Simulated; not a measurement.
**BiTe2: one candidate structure**

Aim: relax BiTe2 from this start, cubic Laves (C15) type (Fd-3m, No. 227), and see where it ends.

Computed with an electronic-structure code (DFT PBE, scalar-relativistic, plane waves, PAW, unless a step's input says otherwise).

**1. The structure to begin with**

It takes space group Fd-3m (No. 227, cubic). Conventional cell: a = 9.202 Å, b = 9.202 Å, c = 9.202 Å, α = 90.00°, β = 90.00°, γ = 90.00°. Around Bi (site symmetry -43m) lie 12 Te at 3.81 Å and 4 Bi at 3.98 Å. Te (site symmetry -3m) is surrounded by 6 Te at 3.25 Å and 6 Bi at 3.81 Å.

As a file:

```cif
data_structure
_symmetry_space_group_name_H-M 'P 1'
_symmetry_Int_Tables_number 1
_cell_length_a 6.5067
_cell_length_b 6.5067
_cell_length_c 6.5067
_cell_angle_alpha 60.000
_cell_angle_beta 60.000
_cell_angle_gamma 60.000
_cell_volume 194.79
loop_
_atom_site_label
_atom_site_type_symbol
_atom_site_fract_x
_atom_site_fract_y
_atom_site_fract_z
_atom_site_occupancy
Bi1 Bi 0.00000 0.00000 0.00000 1
Bi2 Bi 0.25000 0.25000 0.25000 1
Te1 Te 0.62500 0.62500 0.62500 1
Te2 Te 0.12500 0.62500 0.62500 1
Te3 Te 0.62500 0.62500 0.12500 1
Te4 Te 0.62500 0.12500 0.62500 1
```

**2. Quick check of gap, pressure and forces**

input.yaml

```yaml
crystal:
  lattice:
    - [0.0, 4.6009347057, 4.6009347057]
    - [4.6009347057, 0.0, 4.6009347057]
    - [4.6009347057, 4.6009347057, 0.0]
  atoms:
    - { symbol: Bi, position: [0.0, 0.0, 0.0] }
    - { symbol: Bi, position: [0.25, 0.25, 0.25] }
    - { symbol: Te, position: [0.625, 0.625, 0.625] }
    - { symbol: Te, position: [0.125, 0.625, 0.625] }
    - { symbol: Te, position: [0.625, 0.625, 0.125] }
    - { symbol: Te, position: [0.625, 0.125, 0.625] }
basis:
  ecutwfc: 420
kpoints:
  mp_grid: { grid: [4, 4, 4] }
hamiltonian:
  xc: pbe
scf:
  occupations: { method: gaussian, width: 0.1 }
  lower_state_search: "off"
output:
  forces: true
  stress: true
  eigenvalues: true
```

Launch:

```bash
$ dft run input.yaml --threads 1 --pin off --max-ram 2560MiB --backend cpu --events-out ev --progress --plain --runs-dir out
```

The log of the run (excerpt; [...] marks lines left out):

```text
[...]
SCF converged after 7 iterations
Free energy (F): -52709.625809 eV
[...]
E sigma→0 (E₀):  -52709.609857 eV
Entropy (-TS):   -0.031904 eV (-5.317 meV/atom)
Fermi energy:    9.981441 eV
[...]
--- Forces (eV/Å), atoms counted from 1 ---
  atom   1  Bi    -0.00000000    -0.00000000    -0.00000000
  atom   2  Bi    -0.00000000     0.00000000    -0.00000000
  atom   3  Te     0.00000000    -0.00000000    -0.00000000
  atom   4  Te     0.00000000    -0.00000000     0.00000000
  atom   5  Te     0.00000000     0.00000000     0.00000000
  atom   6  Te    -0.00000000    -0.00000000     0.00000000
[...]
--- Stress (GPa, compression-positive) ---
       -1.307790       0.000000       0.000000
        0.000000      -1.307790       0.000000
        0.000000       0.000000      -1.307790
  P = ⅓ Tr σ = -1.3078 GPa (-13.078 kbar)
--- Band table (eV; the first three rows and the last of 8) ---
[...]
```

Run time: 5.3 s. Hardware: 1 thread of Arm Neoverse V1, shared host; peak memory 0.44 GiB.

Read-out: pressure -1.3 GPa, largest force 0.00 eV/Å, gap on this mesh none (metal). By this gap the next run takes a mesh of 8×8×8.

**3. Full relaxation**

Changes to input.yaml since step 2:

```diff
@@ -15,3 +15,3 @@
 kpoints:
-  mp_grid: { grid: [4, 4, 4] }
+  mp_grid: { grid: [8, 8, 8] }
 hamiltonian:
@@ -20,3 +20,2 @@
   occupations: { method: gaussian, width: 0.1 }
-  lower_state_search: "off"
 output:
@@ -25 +24,6 @@
   eigenvalues: true
+relax:
+  adjacent_minimum: "off"
+  f_tol: 0.01
+  max_steps: 80
+  cell: { stress_tol: 0.05 }
```

Launch:

```bash
$ dft run input.yaml --threads 1 --pin off --max-ram 2560MiB --backend cpu --events-out ev --progress --plain --runs-dir out
```

The log of the run:

```text
Warning: RAYON_NUM_THREADS=1 ignored (pool sized by the plan → 1); use --threads N
Engine: dft, aarch64-unknown-linux-gnu
Pseudopotentials: kind: paw
Pseudopotential: Bi, paw, valence charge 15, recommended cutoff 420 eV (normal), Bi.paw
Pseudopotential: Te, paw, valence charge 16, recommended cutoff 420 eV (normal), Te.paw
Functional definition: PBE
  parameter kappa = 0.804
  parameter beta = 0.06672455060314922
  exchange = pbe_x(kappa = kappa, mu = beta*pi^2/3)
  correlation = pbe_c(beta = beta)
Crystal: 6 atoms, lattice volume = 194.791 Å³
Basis set: ecut = 420 eV, 3839 PW (Γ), exchange–correlation on 90×90×90 points (8 copies of the dense FFT grid, shifted against one another)
Bands: 57, of which v1, the nominal top of the filled ones, is band 47 counted from 1 (46 counted from 0)
Symmetry: 48 space group operations
Space group: Fd-3m (ITA 227), of the structure as read, at distance tolerance 5.8e-5 Å
k-points: 29 of 512
Non-local potential: Bi, projectors of the file, l = 0: 2, l = 1: 2, l = 2: 2, l = 3: 2
Non-local potential: Te, projectors of the file, l = 0: 2, l = 1: 2, l = 2: 2, l = 3: 2
PAW form: soft (Blöchl's): semilocal exchange-correlation on the pseudo side does not see the compensation charge
PAW one-centre angular grid: Bi, 590 points (default); XC on 64 Gauss nodes
PAW one-centre angular grid: Te, 590 points (default); XC on 64 Gauss nodes
Initial density: superposition of atomic densities (neutral atoms: chi_scale 0, normalization atom), corrected by the library's trained network
Initial wavefunctions: pseudopotential atomic-orbital guess
Functional: x = pbe(κ = 0.804, μ = 0.2195149727645171), c = pbe(β = 0.06672455060314922)
SCF iter   1: F=—  HF=-52709.967391 eV  |F-HF|=—  |Δ(HF+E_count)|=         —  Δρ=2.48e-3  dr2=6.31e-2  ethr=1.77e-3  ⟨swp⟩=12.0  Hψ=7491  notcnv=0  defer=1
preconditioner: auto → Kerker (q_TF=auto, 2.416 Å⁻¹)  [metal: Δε(μ)=0.014 eV  Ē_g=8.077 eV  σ=0.100 eV  W_gap=0.08  n_scr=58 (ndim 8)  ℏωp=15.5 eV  f_vac=0.000  D(μ)=7.39/eV (n_scr^D=58)]
SCF iter   2: F=—  HF=-52709.958938 eV  |F-HF|=—  |Δ(HF+E_count)|=   8.45e-3  Δρ=1.26e-3  dr2=1.56e-2  ethr=6.71e-5  ⟨swp⟩=1.8  Hψ=2055  notcnv=0  defer=1
SCF iter   3: F=—  HF=-52709.956822 eV  |F-HF|=—  |Δ(HF+E_count)|=   2.12e-3  Δρ=3.76e-4  dr2=4.38e-4  ethr=1.66e-5  ⟨swp⟩=2.1  Hψ=1908  notcnv=0  defer=1
SCF iter   4: F=—  HF=-52709.956780 eV  |F-HF|=—  |Δ(HF+E_count)|=   4.19e-5  Δρ=1.50e-4  dr2=6.90e-5  ethr=4.66e-7  ⟨swp⟩=2.1  Hψ=2297  notcnv=0  defer=1
SCF iter   5: F=—  HF=-52709.956832 eV  |F-HF|=—  |Δ(HF+E_count)|=   5.20e-5  Δρ=4.22e-5  dr2=5.02e-6  ethr=7.34e-8  ⟨swp⟩=2.2  Hψ=1984  notcnv=0  defer=1
SCF iter   6: F=—  HF=-52709.956833 eV  |F-HF|=—  |Δ(HF+E_count)|=   6.90e-7  Δρ=1.01e-5  dr2=2.87e-7  ethr=5.34e-9  ⟨swp⟩=2.8  Hψ=3014  notcnv=0  defer=1
SCF iter   7: F=-52709.956833 eV  HF=-52709.956833 eV  |F-HF|=2.33e-8  |Δ(HF+E_count)|=   8.66e-8  Δρ=3.58e-6  dr2=5.17e-8  ethr=1.06e-10  ⟨swp⟩=11.7  Hψ=8134  notcnv=0
SCF 1 converged in 7 iterations: F = -52709.956833 eV  dr2 = 5.17e-8
relax step   1: F+E_penalty+E_count = -52709.95683278 eV  Δ(F+E_penalty+E_count) = +0.000e0 eV  max|allowed force component| = 1.079e-17 eV/Å  Δτ_max = 0.0000 Å  P = -2.143 GPa  Ω = 194.791 Å³  (7 SCF iters, dr2 threshold 1.00e-7 eV, accepted)
Crystal: 6 atoms, lattice volume = 183.818 Å³
Basis set: ecut = 420 eV, 3647 PW (Γ), exchange–correlation on 90×90×90 points (8 copies of the dense FFT grid, shifted against one another)
Initial density: handed on by an earlier stage of this run
Initial wavefunctions: those handed on with the density
iter 1 solved again at ethr=1.85e-5 eV; its pass at ethr=3.10e-3 eV (dr2=1.74e-2 eV) is discarded
SCF iter   1: F=—  HF=-52710.026736 eV  |F-HF|=—  |Δ(HF+E_count)|=         —  Δρ=1.40e-3  dr2=1.64e-2  ethr=1.85e-5  ⟨swp⟩=2.1  Hψ=8299  notcnv=0
preconditioner: auto → Kerker (q_TF=auto, 2.440 Å⁻¹)  [metal: Δε(μ)=0.026 eV  Ē_g=8.303 eV  σ=0.100 eV  W_gap=0.14  n_scr=58 (ndim 8)  ℏωp=16.0 eV  f_vac=0.000  D(μ)=7.69/eV (n_scr^D=58)]
SCF iter   2: F=—  HF=-52710.024453 eV  |F-HF|=—  |Δ(HF+E_count)|=   2.28e-3  Δρ=6.02e-4  dr2=2.99e-3  ethr=1.74e-5  ⟨swp⟩=1.0  Hψ=1653  notcnv=0
SCF iter   3: F=—  HF=-52710.023978 eV  |F-HF|=—  |Δ(HF+E_count)|=   4.75e-4  Δρ=1.32e-4  dr2=4.05e-5  ethr=3.18e-6  ⟨swp⟩=2.0  Hψ=1740  notcnv=0
SCF iter   4: F=—  HF=-52710.024041 eV  |F-HF|=—  |Δ(HF+E_count)|=   6.39e-5  Δρ=4.11e-5  dr2=3.56e-6  ethr=4.31e-8  ⟨swp⟩=2.4  Hψ=2531  notcnv=0
SCF iter   5: F=-52710.024042 eV  HF=-52710.024042 eV  |F-HF|=8.33e-8  |Δ(HF+E_count)|=   3.91e-7  Δρ=9.24e-6  dr2=2.76e-7  ethr=6.38e-10  ⟨swp⟩=8.7  Hψ=8276  notcnv=0
SCF 2 converged in 5 iterations: F = -52710.024042 eV  dr2 = 2.76e-7
relax step   2: F+E_penalty+E_count = -52710.02404174 eV  Δ(F+E_penalty+E_count) = -6.721e-2 eV  max|allowed force component| = 7.710e-17 eV/Å  Δτ_max = 0.0000 Å  P = +0.381 GPa  Ω = 183.818 Å³  energy of the carried Pulay correction = +2.082e-3 eV  (5 SCF iters, dr2 threshold 6.00e-7 eV, accepted)
Crystal: 6 atoms, lattice volume = 185.395 Å³
Basis set: ecut = 420 eV, 3695 PW (Γ), exchange–correlation on 90×90×90 points (8 copies of the dense FFT grid, shifted against one another)
iter 1 solved again at ethr=6.00e-7 eV; its pass at ethr=3.10e-3 eV (dr2=5.64e-4 eV) is discarded
SCF iter   1: F=—  HF=-52710.025461 eV  |F-HF|=—  |Δ(HF+E_count)|=         —  Δρ=2.11e-4  dr2=3.78e-4  ethr=6.00e-7  ⟨swp⟩=3.0  Hψ=7923  notcnv=0
preconditioner: auto → Kerker (q_TF=auto, 2.436 Å⁻¹)  [metal: Δε(μ)=0.028 eV  Ē_g=8.272 eV  σ=0.100 eV  W_gap=0.16  n_scr=58 (ndim 8)  ℏωp=15.9 eV  f_vac=0.000  D(μ)=7.65/eV (n_scr^D=58)]
SCF iter   2: F=—  HF=-52710.025400 eV  |F-HF|=—  |Δ(HF+E_count)|=   6.18e-5  Δρ=8.77e-5  dr2=6.25e-5  ethr=4.02e-7  ⟨swp⟩=1.0  Hψ=1653  notcnv=0
SCF iter   3: F=—  HF=-52710.025420 eV  |F-HF|=—  |Δ(HF+E_count)|=   2.02e-5  Δρ=2.11e-5  dr2=1.50e-6  ethr=6.64e-8  ⟨swp⟩=2.0  Hψ=1740  notcnv=0
SCF iter   4: F=-52710.025419 eV  HF=-52710.025419 eV  |F-HF|=2.00e-8  |Δ(HF+E_count)|=   3.71e-7  Δρ=8.71e-6  dr2=1.36e-7  ethr=3.86e-10  ⟨swp⟩=7.9  Hψ=7789  notcnv=0
SCF 3 converged in 4 iterations: F = -52710.025419 eV  dr2 = 1.36e-7
relax step   3: F+E_penalty+E_count = -52710.02541939 eV  Δ(F+E_penalty+E_count) = -1.378e-3 eV  max|allowed force component| = 1.064e-16 eV/Å  Δτ_max = 0.0000 Å  P = -0.035 GPa  Ω = 185.395 Å³  energy of the carried Pulay correction = +1.772e-3 eV  (4 SCF iters, dr2 threshold 3.63e-7 eV, accepted)
Initial wavefunctions: pseudopotential atomic-orbital guess (no wavefunctions were taken with the density)
iter 1 solved again at ethr=4.97e-7 eV; its pass at ethr=3.10e-3 eV (dr2=4.68e-4 eV) is discarded
SCF iter   1: F=—  HF=-52710.023550 eV  |F-HF|=—  |Δ(HF+E_count)|=         —  Δρ=5.69e-5  dr2=1.06e-6  ethr=4.97e-7  ⟨swp⟩=3.4  Hψ=11628  notcnv=0
preconditioner: auto → Kerker (q_TF=auto, 2.436 Å⁻¹)  [metal: Δε(μ)=0.030 eV  Ē_g=8.271 eV  σ=0.100 eV  W_gap=0.16  n_scr=58 (ndim 8)  ℏωp=15.9 eV  f_vac=0.000  D(μ)=7.66/eV (n_scr^D=58)]
SCF iter   2: F=—  HF=-52710.023603 eV  |F-HF|=—  |Δ(HF+E_count)|=   5.32e-5  Δρ=3.06e-5  dr2=3.53e-7  ethr=1.13e-9  ⟨swp⟩=2.9  Hψ=3268  notcnv=0
SCF iter   3: F=—  HF=-52710.023603 eV  |F-HF|=—  |Δ(HF+E_count)|=   3.59e-7  Δρ=4.52e-6  dr2=2.79e-8  ethr=3.76e-10  ⟨swp⟩=2.6  Hψ=3107  notcnv=0
SCF iter   4: F=—  HF=-52710.023603 eV  |F-HF|=—  |Δ(HF+E_count)|=   1.01e-9  Δρ=8.55e-7  dr2=1.71e-9  ethr=2.97e-11  ⟨swp⟩=2.1  Hψ=2442  notcnv=0
SCF iter   5: F=—  HF=-52710.023603 eV  |F-HF|=—  |Δ(HF+E_count)|=  6.04e-10  Δρ=3.29e-7  dr2=3.16e-10  ethr=1.82e-12  ⟨swp⟩=3.0  Hψ=3087  notcnv=0
SCF iter   6: F=-52710.023603 eV  HF=-52710.023603 eV  |F-HF|=0.00e0  |Δ(HF+E_count)|=  2.18e-11  Δρ=7.54e-8  dr2=1.16e-11  ethr=1.00e-12  ⟨swp⟩=7.4  Hψ=6843  notcnv=0
SCF 4 converged in 6 iterations: F = -52710.023603 eV  dr2 = 1.16e-11
relax step   4: F+E_penalty+E_count = -52710.02360349 eV  Δ(F+E_penalty+E_count) = +1.816e-3 eV  max|allowed force component| = 1.126e-16 eV/Å  Δτ_max = 0.0000 Å  P = -0.035 GPa  Ω = 185.395 Å³  stress off target by 3.49e-2 GPa  SCF on the basis re-selected at this cell (its energy is not comparable with the rows above)  (6 SCF iters)
basis re-selected at this cell: Δ(F+E_penalty+E_count) = +1.816e-3 eV, ΔP = +0.000 GPa vs the last step (what re-selecting the basis moved, of the pressure what is left beyond the Pulay correction that the steps carried, after the strain that the cell walked since its last selection, with what the two solves' SCF thresholds leave and, on support functions, any second-order correction that the steps lacked; it is no measure of the basis error at this ecutwfc). This SCF's stress stands 3.49e-2 GPa from its target on what of the cell is left free (relax.cell.stress_tol is 5.00e-2 GPa) and its largest allowed force component is 1.13e-16 eV/Å (relax.f_tol is 1.00e-2 eV/Å): within both
SCF converged after 6 iterations
Free energy (F): -52710.023603 eV
Harris-Foulkes:  -52710.023603 eV  (|F-HF|=0.00e0)
Internal energy: -52709.985308 eV  (E = F + TS)
E sigma→0 (E₀):  -52710.004456 eV
Entropy (-TS):   -0.038296 eV (-6.383 meV/atom)
Fermi energy:    10.779408 eV
--- Per-component energies (eV) ---
  E_band       = -1141.124732
  E_kinetic    = 1322.157238
  E_local      = -7461.165143  (includes V_loc(G=0)·N_el)
  E_nonlocal   = -121.969461
  E_hartree    = 3955.729320
  E_xc         = -798.230953
  E_vxc        = -702.807809  (∫ρ·V_xc dr)
  E_paw        = -39973.401882  (= ΣΔE_a)
  E_vpaw       = -2088.796783  (= ΣTr[D̂ρ^β])
  E_aug_tail   = -0.001456  (compensation charges beyond the density's cutoff)
  E_ewald      = -9633.102972
  E_smearing   = -0.038296  (= −TS)
  E_closure    = 0.000000  (closes the sum)
  Σ components = -52710.023603   (vs F -52710.023603, Δ=0.00e0)
--- Forces (eV/Å), atoms counted from 1 ---
  atom   1  Bi     0.00000000     0.00000000     0.00000000
  atom   2  Bi    -0.00000000    -0.00000000    -0.00000000
  atom   3  Te     0.00000000    -0.00000000     0.00000000
  atom   4  Te     0.00000000     0.00000000    -0.00000000
  atom   5  Te     0.00000000     0.00000000     0.00000000
  atom   6  Te     0.00000000    -0.00000000    -0.00000000
  max |Σ_I F_I| component: 2.78e-17 eV/Å
--- Stress (GPa, compression-positive) ---
       -0.034864       0.000000       0.000000
        0.000000      -0.034864       0.000000
        0.000000       0.000000      -0.034864
  P = ⅓ Tr σ = -0.0349 GPa (-0.349 kbar)
--- Band table (eV; the first three rows and the last of 29) ---
  k-point 0: bands = ["-26.7152", "-26.6891", "-26.6891", "-26.6891", "-26.6815", "-26.6815", "-26.6473", "-26.6473", "-26.6473", "-26.6247", "-26.6247", "-26.6247", "-26.6088", "-26.6088", "-26.6088", "-26.6008", "-26.6008", "-26.5897", "-26.5897", "-26.5897", "-12.4101", "-12.4101", "-12.4101", "-12.4066", "-12.4066", "-12.3905", "-12.3905", "-12.3861", "-12.3861", "-12.3861", "-3.1778", "0.1763", "0.3657", "0.3657", "0.3657", "0.7047", "3.8676", "5.6416", "5.6416", "5.6416", "7.2919", "7.2919", "8.7111", "8.7111", "8.7111", "11.7367", "11.7367", "11.7367", "11.9897", "11.9897", "11.9897", "14.4990", "14.4990", "14.4990", "15.0600", "16.7633", "16.7633"]
  k-point 1: bands = ["-26.7137", "-26.6884", "-26.6880", "-26.6880", "-26.6802", "-26.6802", "-26.6493", "-26.6474", "-26.6474", "-26.6261", "-26.6261", "-26.6247", "-26.6088", "-26.6084", "-26.6084", "-26.6010", "-26.6010", "-26.5907", "-26.5907", "-26.5897", "-12.4106", "-12.4106", "-12.4097", "-12.4058", "-12.4058", "-12.3912", "-12.3912", "-12.3864", "-12.3855", "-12.3855", "-3.1083", "0.0387", "0.2102", "0.3520", "0.3520", "0.7122", "4.0926", "5.7244", "5.7244", "5.8377", "7.1403", "7.1403", "8.9974", "9.0607", "9.0607", "11.1670", "11.4313", "11.4313", "11.8862", "11.8862", "12.0020", "13.8483", "14.3598", "14.3598", "15.5009", "17.0197", "17.0197"]
  k-point 2: bands = ["-26.7101", "-26.6863", "-26.6863", "-26.6862", "-26.6754", "-26.6754", "-26.6551", "-26.6481", "-26.6481", "-26.6303", "-26.6303", "-26.6247", "-26.6089", "-26.6073", "-26.6073", "-26.6013", "-26.6013", "-26.5932", "-26.5932", "-26.5897", "-12.4115", "-12.4115", "-12.4088", "-12.4045", "-12.4045", "-12.3925", "-12.3925", "-12.3873", "-12.3846", "-12.3846", "-2.9070", "-0.5347", "0.2006", "0.3199", "0.3199", "0.6525", "4.5291", "5.8667", "5.8667", "6.5040", "7.0699", "7.0699", "9.5393", "9.7648", "9.7648", "10.3628", "10.4740", "10.4740", "12.0292", "12.0292", "12.0321", "12.4583", "13.9749", "13.9749", "16.0234", "17.2835", "17.2835"]
  k-point 28: bands = ["-26.6915", "-26.6915", "-26.6783", "-26.6783", "-26.6640", "-26.6640", "-26.6603", "-26.6603", "-26.6445", "-26.6445", "-26.6358", "-26.6358", "-26.6067", "-26.6067", "-26.6028", "-26.6028", "-26.6000", "-26.6000", "-26.5955", "-26.5955", "-12.4141", "-12.4141", "-12.4010", "-12.4010", "-12.3986", "-12.3986", "-12.3955", "-12.3955", "-12.3819", "-12.3819", "-1.7562", "-1.7562", "-0.4076", "-0.4076", "0.6288", "0.6288", "5.9692", "5.9692", "7.4442", "7.4442", "8.1207", "8.1207", "8.1328", "8.1328", "10.0373", "10.0373", "10.9503", "10.9503", "11.5704", "11.5704", "11.6597", "11.6597", "11.9875", "11.9875", "16.3529", "16.3529", "16.5597"]
--- Relaxed structure (3 steps of the walk, 3 accepted, 1 SCFs on fresh bases) ---
  F+E_penalty+E_count = -52710.02360349 eV   max|allowed force component| = 1.126e-16 eV/Å   (the final SCF, on the basis selected at the relaxed cell)
  cell:  # Å, volume = 185.3946 Å³
    - [1.8343339318424123e-33, 4.525734061964843, 4.525734061964843]
    - [4.525734061964843, 7.451981598109802e-34, 4.525734061964843]
    - [4.525734061964843, 4.525734061964843, 3.1846075205597454e-35]
  atoms:
    - { symbol: Bi, position: [-1.7357899831526075e-34, 2.1089648445086316e-34, 4.433041196244884e-35] }
    - { symbol: Bi, position: [0.25, 0.25, 0.25] }
    - { symbol: Te, position: [0.6249999999999999, 0.6249999999999999, 0.6249999999999999] }
    - { symbol: Te, position: [0.12499999999999989, 0.6249999999999999, 0.6249999999999999] }
    - { symbol: Te, position: [0.6249999999999999, 0.6249999999999999, 0.12499999999999989] }
    - { symbol: Te, position: [0.6249999999999999, 0.12499999999999989, 0.6249999999999999] }
```

It took 76 s on 1 thread of Arm Neoverse V1, shared host; peak memory 0.58 GiB.

The steps of the relaxation:

```csv
step,energy from step 1 (eV/cell),largest force component (eV/Å),pressure (GPa),volume (Å³)
1,0.0000,0.0000,-2.14,194.79
2,-0.0672,0.0000,0.38,183.82
3,-0.0686,0.0000,-0.03,185.39
4,-0.0668,0.0000,-0.03,185.39
```

Step 1 is the start. Step 4 repeats the geometry before it on a plane-wave basis chosen anew for that cell, so its energy need not be comparable with the rows above.

Lengths and angles in the start's conventional setting:

|  | before | after | change |
| --- | --- | --- | --- |
| a (Å) | 9.202 | 9.051 | -1.6 % |
| b (Å) | 9.202 | 9.051 | -1.6 % |
| c (Å) | 9.202 | 9.051 | -1.6 % |
| volume (Å³/atom) | 32.47 | 30.90 | -4.8 % |
| shortest distance (Å) | 3.253 | 3.200 | -1.6 % |
| space group (0.01 Å) | Fd-3m | Fd-3m | same |

The run keeps the 48 symmetry operations of the start, so it could not have lowered the symmetry.

**4. Changing settings: n_extra_bands 4**

Changes to input.yaml since step 3:

```diff
@@ -20,6 +20,7 @@
   occupations: { method: gaussian, width: 0.1 }
+  n_extra_bands: 4
 output:
   forces: true
+  eigenvalues: true
   stress: true
-  eigenvalues: true
 relax:
```

Launch:

```bash
$ dft run input.yaml --threads 1 --pin off --max-ram 2560MiB --backend cpu --events-out ev --progress --plain --runs-dir out
```

The log of the run (excerpt; [...] marks lines left out):

```text
Warning: RAYON_NUM_THREADS=1 ignored (pool sized by the plan → 1); use --threads N
scf.n_extra_bands = 4 over 47 filled bands (N_el = 94.0): the run solves 51 bands
[...]
[... 4 set-up lines as earlier in the session ...]
[...]
Crystal: 6 atoms, lattice volume = 194.791 Å³
Basis set: ecut = 420 eV, 3839 PW (Γ), exchange–correlation on 90×90×90 points (8 copies of the dense FFT grid, shifted against one another)
Bands: 51, of which v1, the nominal top of the filled ones, is band 47 counted from 1 (46 counted from 0)
[... 2 set-up lines as earlier in the session ...]
k-points: 29 of 512
[...]
        0.000000       0.000000      -0.034931
  P = ⅓ Tr σ = -0.0349 GPa (-0.349 kbar)
--- Band table (eV; the first three rows and the last of 29) ---
[...]
--- Relaxed structure (3 steps of the walk, 3 accepted, 1 SCFs on fresh bases) ---
  F+E_penalty+E_count = -52710.02360338 eV   max|allowed force component| = 2.313e-17 eV/Å   (the final SCF, on the basis selected at the relaxed cell)
  cell:  # Å, volume = 185.3949 Å³
    - [-2.2929174148030163e-34, 4.525736150814482, 4.525736150814482]
    - [4.525736150814482, -6.114446439474709e-34, 4.525736150814482]
    - [4.525736150814482, 4.525736150814482, 2.8024546180925747e-34]
  atoms:
    - { symbol: Bi, position: [4.2629414085406105e-35, 3.4360611321303925e-36, 1.6453577595693734e-35] }
    - { symbol: Bi, position: [0.25, 0.25, 0.25] }
    - { symbol: Te, position: [0.6249999999999999, 0.6249999999999999, 0.6249999999999999] }
    - { symbol: Te, position: [0.125, 0.6249999999999999, 0.6249999999999998] }
    - { symbol: Te, position: [0.6249999999999999, 0.6249999999999999, 0.125] }
    - { symbol: Te, position: [0.6249999999999999, 0.125, 0.6249999999999998] }
```

Wall time 68 s (1 thread of Arm Neoverse V1, shared host); peak memory 0.56 GiB.

| run | ending | energy change | pressure (GPa) | gap (eV) | force (eV/Å) | cycles | time |
| --- | --- | --- | --- | --- | --- | --- | --- |
| step 3 | converged | 0 | 0.0 | 0.00 | 0.00 | - | 76 s |
| variant | converged | 0.0 meV/atom | 0.0 | 0.00 | 0.00 | - | 68 s |

Energy and cycle count are those of the reference, so the change (band count) left the result and the number of cycles as they were.

**5. Results**

Formation energies count from the elements, computed with the same settings in runs not shown here.

```
                          quantity                                                                      value
               cell (conventional)  a = 9.051 Å, b = 9.051 Å, c = 9.051 Å, α = 90.00°, β = 90.00°, γ = 90.00°
                       space group                                                            Fd-3m (No. 227)
                            volume                                                              30.90 Å³/atom
                   gap on the mesh                                                               none (metal)
formation energy from the elements                                                             +0.488 eV/atom
```

**Reading.** The space group stayed Fd-3m, and from the first guess the volume went from 32.47 to 30.90 Å³/atom. The formation energy of +0.49 eV/atom is positive, so the elements lie lower than this structure; another structure of the compound can lie lower. The runs treat Bi, Te without spin-orbit coupling.
